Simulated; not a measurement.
GeH4OS, SMILES [OH][GeH2][SH], a polarisability from point charges

Program: an electronic-structure code through its Python package.

`run_field.py`
```python
from dataclasses import dataclass

import dft
import numpy as np


@dataclass
class Options:
    basis_set: str = "def2-SVPD"
    xc: str = "HF"


settings = Options()

GEOMETRY = """
O    -1.61970   -0.75450   -0.02120
Ge   -0.10230    0.14440   -0.07690
S     1.46330   -1.18940    0.68300
H    -2.24460   -0.04280   -0.39270
H     0.23240    0.54490   -1.55340
H    -0.17860    1.43420    0.80620
H     2.51060   -0.20490    0.50940
"""

system = dft.Crystal.molecule()
for line in GEOMETRY.strip().splitlines():
    symbol, *xyz = line.split()
    system = system.atom(symbol, [float(v) for v in xyz])

setup = (
    system.calculation()
    .basis(gaussian=settings.basis_set)
    .functional(settings.xc)
    .forces()
)
centre = np.mean([site.position_ang for site in system.cartesian_sites], axis=0)
field = 2 * 14.399645 * 4.0 / 40.0 ** 2


def dipole(axis, sign):
    arm = 40.0 * np.eye(3)[axis]
    pair = [{"charge": sign * 4.0, "position_ang": (centre - arm).tolist()}, {"charge": -sign * 4.0, "position_ang": (centre + arm).tolist()}]
    deck = setup.input().set(dft.key.basis.gaussian.point_charges, pair)
    return np.array(dft.Session.from_dict(deck).plan().execute().report["charge_distribution"]["dipole_moment_e_ang"])


print(f"field {field:.4f} V/A")
alpha = np.array([(dipole(axis, 1) - dipole(axis, -1)) / (2 * field) * 14.399645 for axis in range(3)])
print("polarisability tensor (A^3)")
print(np.array2string(alpha, precision=3, suppress_small=True))
print(f"mean {np.trace(alpha) / 3:.3f} A^3 = {np.trace(alpha) / 3 / 0.14818471:.2f} bohr^3")
```

```console
$ python run_field.py
field 0.0720 V/A
polarisability tensor (A^3)
[[ 8.804 -0.708  0.549]
 [-0.713  7.906 -0.385]
 [ 0.545 -0.388  7.398]]
mean 8.036 A^3 = 54.23 bohr^3
```

Reading the output:
- The settings weren't tested for convergence.
- The geometry is a force-field or estimated start, not a minimum of this method, and the basis set is short of its limit. The field of two point charges is only nearly even.
- It ran for 19 s on 1 thread of Arm Neoverse V1, on a shared host, peak memory 0.32 GiB.

(Lines on the test bed's own set-up are left out of the output.)
